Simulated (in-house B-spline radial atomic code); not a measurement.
**At⁷²⁺: excited configurations in jj coupling**

Wanted: excitation energies of At⁷²⁺ as differences of total energies (ΔSCF).

Method: Dirac-Hartree-Fock, average of configuration, Fermi nucleus, basis-set limit. Code: in-house B-spline radial atomic code version 1.

## (1) Starting point

| Item | Value |
| --- | --- |
| element | astatine (Z = 85) |
| charge | +72 |
| electrons | 13 |
| configuration | 1s2 2s2 2p6 3s2 3p-1 |
| Hamiltonian | Dirac-Coulomb |
| nucleus | Fermi, rms radius 5.539 fm |

In configurations, a minus sign after the shell means j = l − 1/2 and a plus sign j = l + 1/2; the count of electrons follows.

Settings, as recorded:

```ini
Z = 85
electrons = 13.0
configuration = 1s2 2s2 2p6 3s2 3p-1
hamiltonian = dirac
method = hf
spin_polarised = False
nucleus = fermi
rms_radius = 5.539118752509976
mass_number = 210
atomic_mass = 209.987147423
speed_of_light = 137.035999084
```

The reference is known from an earlier run: -16207.503869 hartree in all. Up to eight levels, counted from the top:

```tsv
orbital	occupation	energy (eV)	<r> (bohr)
1s1/2	2	-103046.8	0.01528
2s1/2	2	-23943.4	0.06271
2p1/2	2	-23317.8	0.05131
2p3/2	4	-20632.0	0.06022
3s1/2	2	-9705.28	0.1530
3p1/2	1	-9515.83	0.1428
```

## (2) Configuration 1s2 2s2 2p6 3s1 3p-1 6p-1

The settings differ from step 1 so:

```diff
@@ -2,3 +2,3 @@
 electrons = 13.0
-configuration = 1s2 2s2 2p6 3s2 3p-1
+configuration = 1s2 2s2 2p6 3s1 3p-1 6p-1
 hamiltonian = dirac
```

From the run's result record (rounded, not every field):

```text
{
  "status": "converged",
  "iterations": 12,
  "energy [hartree]": {"total": -15931.3829759, "kinetic": 19654.9933081, "nuclear": -36587.3856685, "coulomb": 1168.5996218, "exact_exchange": -167.59023732},
  "breit [hartree]": {"gaunt": 23.82156, "retardation": -2.072992, "frequency_dependence": -0.5252312},
  "qed [hartree]": {"self_energy": 23.48201, "uehling": -5.299358, "wichmann_kroll": 0.2558523},
  "recoil [hartree]": 0.0300774,
  "total_with_corrections [hartree]": -15891.6910528,
  "orbitals [hartree, bohr; first row names the columns]": [
    ["name", "occ", "eps", "<r>"],
    ["1s1/2", 2.0, -3793.3383, 0.015276],
    ["2s1/2", 2.0, -884.9988, 0.062716],
    ["2p1/2", 2.0, -862.48931, 0.051265],
    ["2p3/2", 4.0, -763.56888, 0.060169],
    ["3s1/2", 1.0, -360.6457, 0.15243],
    ["3p1/2", 1.0, -351.78385, 0.14346],
    ["6p1/2", 1.0, -82.015692, 0.66405]
  ],
  "sum_r [bohr^k]": {"-1": 430.515, "1": 1.459122, "2": 0.5817021},
  "energy_minus_base [hartree]": 276.120893,
  "energy_minus_base_with_corrections [hartree]": 275.485
}
```

It took 0.42 s on 1 thread, shared host.

energy_minus_base is the energy less that of the reference run.

## (3) Configuration 1s2 2s2 2p6 3s1 3p-1 3d-1

The settings differ from step 2 so:

```diff
@@ -2,3 +2,3 @@
 electrons = 13.0
-configuration = 1s2 2s2 2p6 3s1 3p-1 6p-1
+configuration = 1s2 2s2 2p6 3s1 3p-1 3d-1
 hamiltonian = dirac
```

Result record:

```text
{
  "status": "converged",
  "iterations": 7,
  "energy [hartree]": {"total": -16164.2622836, "kinetic": 19891.4208302, "nuclear": -37127.088237, "coulomb": 1241.2171856, "exact_exchange": -169.81206236},
  "breit [hartree]": {"gaunt": 24.0832, "retardation": -2.121035, "frequency_dependence": -0.5258707},
  "qed [hartree]": {"self_energy": 23.46505, "uehling": -5.295853, "wichmann_kroll": 0.2556706},
  "recoil [hartree]": 0.03009738,
  "total_with_corrections [hartree]": -16124.3710214,
  "orbitals [hartree, bohr; first row names the columns]": [
    ["name", "occ", "eps", "<r>"],
    ["1s1/2", 2.0, -3786.8649, 0.015276],
    ["2s1/2", 2.0, -878.87563, 0.062764],
    ["2p1/2", 2.0, -856.37443, 0.051322],
    ["2p3/2", 4.0, -757.34612, 0.060227],
    ["3s1/2", 1.0, -356.56457, 0.153],
    ["3p1/2", 1.0, -349.25257, 0.14285],
    ["3d3/2", 1.0, -313.42571, 0.13276]
  ],
  "sum_r [bohr^k]": {"-1": 436.8644, "1": 0.9282462, "2": 0.1052956},
  "energy_minus_base [hartree]": 43.2415854,
  "energy_minus_base_with_corrections [hartree]": 42.8050314
}
```

Wall time 0.3 s (1 thread, shared host).

## (4) Run with 1s2 2s2 2p-2 2p+3 3s2 3p-1 3d-1

The settings differ from step 3 so:

```diff
@@ -2,3 +2,3 @@
 electrons = 13.0
-configuration = 1s2 2s2 2p6 3s1 3p-1 3d-1
+configuration = 1s2 2s2 2p-2 2p+3 3s2 3p-1 3d-1
 hamiltonian = dirac
```

Result record:

```text
{
  "status": "converged",
  "iterations": 7,
  "energy [hartree]": {"total": -15765.2315631, "kinetic": 19563.1023897, "nuclear": -36325.4004755, "coulomb": 1153.8526053, "exact_exchange": -156.786082645},
  "breit [hartree]": {"gaunt": 22.74075, "retardation": -1.912888, "frequency_dependence": -0.382358},
  "qed [hartree]": {"self_energy": 23.72452, "uehling": -5.392355, "wichmann_kroll": 0.2600408},
  "recoil [hartree]": 0.03037035,
  "total_with_corrections [hartree]": -15726.1634879,
  "orbitals [hartree, bohr; first row names the columns]": [
    ["name", "occ", "eps", "<r>"],
    ["1s1/2", 2.0, -3797.3485, 0.01527],
    ["2s1/2", 2.0, -884.6321, 0.06254],
    ["2p1/2", 2.0, -863.88704, 0.051118],
    ["2p3/2", 3.0, -764.19199, 0.059969],
    ["3s1/2", 2.0, -358.1244, 0.15242],
    ["3p1/2", 1.0, -351.8333, 0.14208],
    ["3d3/2", 1.0, -315.77173, 0.1318]
  ],
  "sum_r [bohr^k]": {"-1": 427.4342, "1": 1.01648, "2": 0.126541},
  "energy_minus_base [hartree]": 442.272306,
  "energy_minus_base_with_corrections [hartree]": 441.012565
}
```

It took 0.3 s on 1 thread, shared host.

## (5) 1s2 2s2 2p6 3s1 3p+1 7f+1

The settings differ from step 4 so:

```diff
@@ -2,3 +2,3 @@
 electrons = 13.0
-configuration = 1s2 2s2 2p-2 2p+3 3s2 3p-1 3d-1
+configuration = 1s2 2s2 2p6 3s1 3p+1 7f+1
 hamiltonian = dirac
```

Result record:

```text
{
  "status": "converged",
  "iterations": 7,
  "energy [hartree]": {"total": -15879.0027516, "kinetic": 19521.7663954, "nuclear": -36388.0291926, "coulomb": 1154.49221332, "exact_exchange": -167.232167664},
  "breit [hartree]": {"gaunt": 23.48361, "retardation": -2.064984, "frequency_dependence": -0.5730094},
  "qed [hartree]": {"self_energy": 23.48517, "uehling": -5.28583, "wichmann_kroll": 0.2550969},
  "recoil [hartree]": 0.0303332,
  "total_with_corrections [hartree]": -15839.6723718,
  "orbitals [hartree, bohr; first row names the columns]": [
    ["name", "occ", "eps", "<r>"],
    ["1s1/2", 2.0, -3795.2201, 0.015275],
    ["2s1/2", 2.0, -886.10677, 0.062693],
    ["2p1/2", 2.0, -863.24097, 0.051265],
    ["2p3/2", 4.0, -764.85637, 0.060139],
    ["3s1/2", 1.0, -361.34053, 0.15237],
    ["3p3/2", 1.0, -326.94392, 0.15533],
    ["7f7/2", 1.0, -54.897139, 0.91384]
  ],
  "sum_r [bohr^k]": {"-1": 428.1695, "1": 1.72056, "2": 1.032915},
  "energy_minus_base [hartree]": 328.501117,
  "energy_minus_base_with_corrections [hartree]": 327.503681
}
```

Run time: 0.36 s. Hardware: 1 thread, shared host.

## (6) Run with 1s2 2s2 2p6 3s2 5f+1

The settings differ from step 5 so:

```diff
@@ -2,3 +2,3 @@
 electrons = 13.0
-configuration = 1s2 2s2 2p6 3s1 3p+1 7f+1
+configuration = 1s2 2s2 2p6 3s2 5f+1
 hamiltonian = dirac
```

Result record:

```text
{
  "status": "converged",
  "iterations": 7,
  "energy [hartree]": {"total": -15965.5241432, "kinetic": 19683.5375535, "nuclear": -36654.4547272, "coulomb": 1178.45077912, "exact_exchange": -173.057748622},
  "breit [hartree]": {"gaunt": 23.46817, "retardation": -2.026724, "frequency_dependence": -0.5297902},
  "qed [hartree]": {"self_energy": 23.84, "uehling": -5.376248, "wichmann_kroll": 0.259242},
  "recoil [hartree]": 0.03096744,
  "total_with_corrections [hartree]": -15925.8585255,
  "orbitals [hartree, bohr; first row names the columns]": [
    ["name", "occ", "eps", "<r>"],
    ["1s1/2", 2.0, -3793.6665, 0.015274],
    ["2s1/2", 2.0, -884.85009, 0.062643],
    ["2p1/2", 2.0, -861.83269, 0.051261],
    ["2p3/2", 4.0, -763.26949, 0.060146],
    ["3s1/2", 2.0, -359.32596, 0.15251],
    ["5f7/2", 1.0, -107.70272, 0.42504]
  ],
  "sum_r [bohr^k]": {"-1": 431.3053, "1": 1.229005, "2": 0.2927402},
  "energy_minus_base [hartree]": 241.979726,
  "energy_minus_base_with_corrections [hartree]": 241.317527
}
```

Wall time 0.28 s (1 thread, shared host).

## (7) 1s2 2s2 2p6 3s2 3p+1

The settings differ from step 6 so:

```diff
@@ -2,3 +2,3 @@
 electrons = 13.0
-configuration = 1s2 2s2 2p6 3s2 5f+1
+configuration = 1s2 2s2 2p6 3s2 3p+1
 hamiltonian = dirac
```

Result record:

```text
{
  "status": "converged",
  "iterations": 7,
  "energy [hartree]": {"total": -16181.0094439, "kinetic": 19913.9721148, "nuclear": -37151.9323099, "coulomb": 1232.70563302, "exact_exchange": -175.754881755},
  "breit [hartree]": {"gaunt": 23.91974, "retardation": -2.118041, "frequency_dependence": -0.5670737},
  "qed [hartree]": {"self_energy": 23.89108, "uehling": -5.374133, "wichmann_kroll": 0.2591752},
  "recoil [hartree]": 0.03101724,
  "total_with_corrections [hartree]": -16140.9676788,
  "orbitals [hartree, bohr; first row names the columns]": [
    ["name", "occ", "eps", "<r>"],
    ["1s1/2", 2.0, -3788.0467, 0.015276],
    ["2s1/2", 2.0, -880.46493, 0.062693],
    ["2p1/2", 2.0, -857.11603, 0.051312],
    ["2p3/2", 4.0, -758.94117, 0.060201],
    ["3s1/2", 2.0, -356.91866, 0.15291],
    ["3p3/2", 1.0, -323.20134, 0.15591]
  ],
  "sum_r [bohr^k]": {"-1": 437.1579, "1": 0.9611054, "2": 0.1160142},
  "energy_minus_base [hartree]": 26.4944251,
  "energy_minus_base_with_corrections [hartree]": 26.208374
}
```

Wall time 0.28 s (1 thread, shared host).

## (8) All configurations in order

| net move | configuration | energy above the reference (eV) | with Breit, QED, recoil (eV) | largest <r> (bohr) |
| --- | --- | --- | --- | --- |
| 3p1/2 → 3p3/2 | 1s2 2s2 2p6 3s2 3p+1 | 720.95 | 713.17 | 0.156 |
| 3s → 3d3/2 | 1s2 2s2 2p6 3s1 3p-1 3d-1 | 1176.66 | 1164.78 | 0.153 |
| 3p1/2 → 5f7/2 | 1s2 2s2 2p6 3s2 5f+1 | 6584.60 | 6566.58 | 0.425 |
| 3s → 6p1/2 | 1s2 2s2 2p6 3s1 3p-1 6p-1 | 7513.63 | 7496.33 | 0.664 |
| 3p1/2, 3s → 3p3/2, 7f7/2 | 1s2 2s2 2p6 3s1 3p+1 7f+1 | 8938.97 | 8911.83 | 0.914 |
| 2p3/2 → 3d3/2 | 1s2 2s2 2p-2 2p+3 3s2 3p-1 3d-1 | 12034.8 | 12000.6 | 0.152 |

**Reading.** The lowest of them is 3p1/2 → 3p3/2 at 720.95 eV and the highest 2p3/2 → 3d3/2 at 12034.8 eV. Koopmans' estimate of the ionisation threshold is 9515.83 eV; 1 configuration exceeds it by over 2 % and could autoionise. Two partly filled shells share a symmetry and can mix in the average, which may lower the energy, for: 3s → 6p1/2. These are averages over configurations, without correlation, not spectroscopic levels.
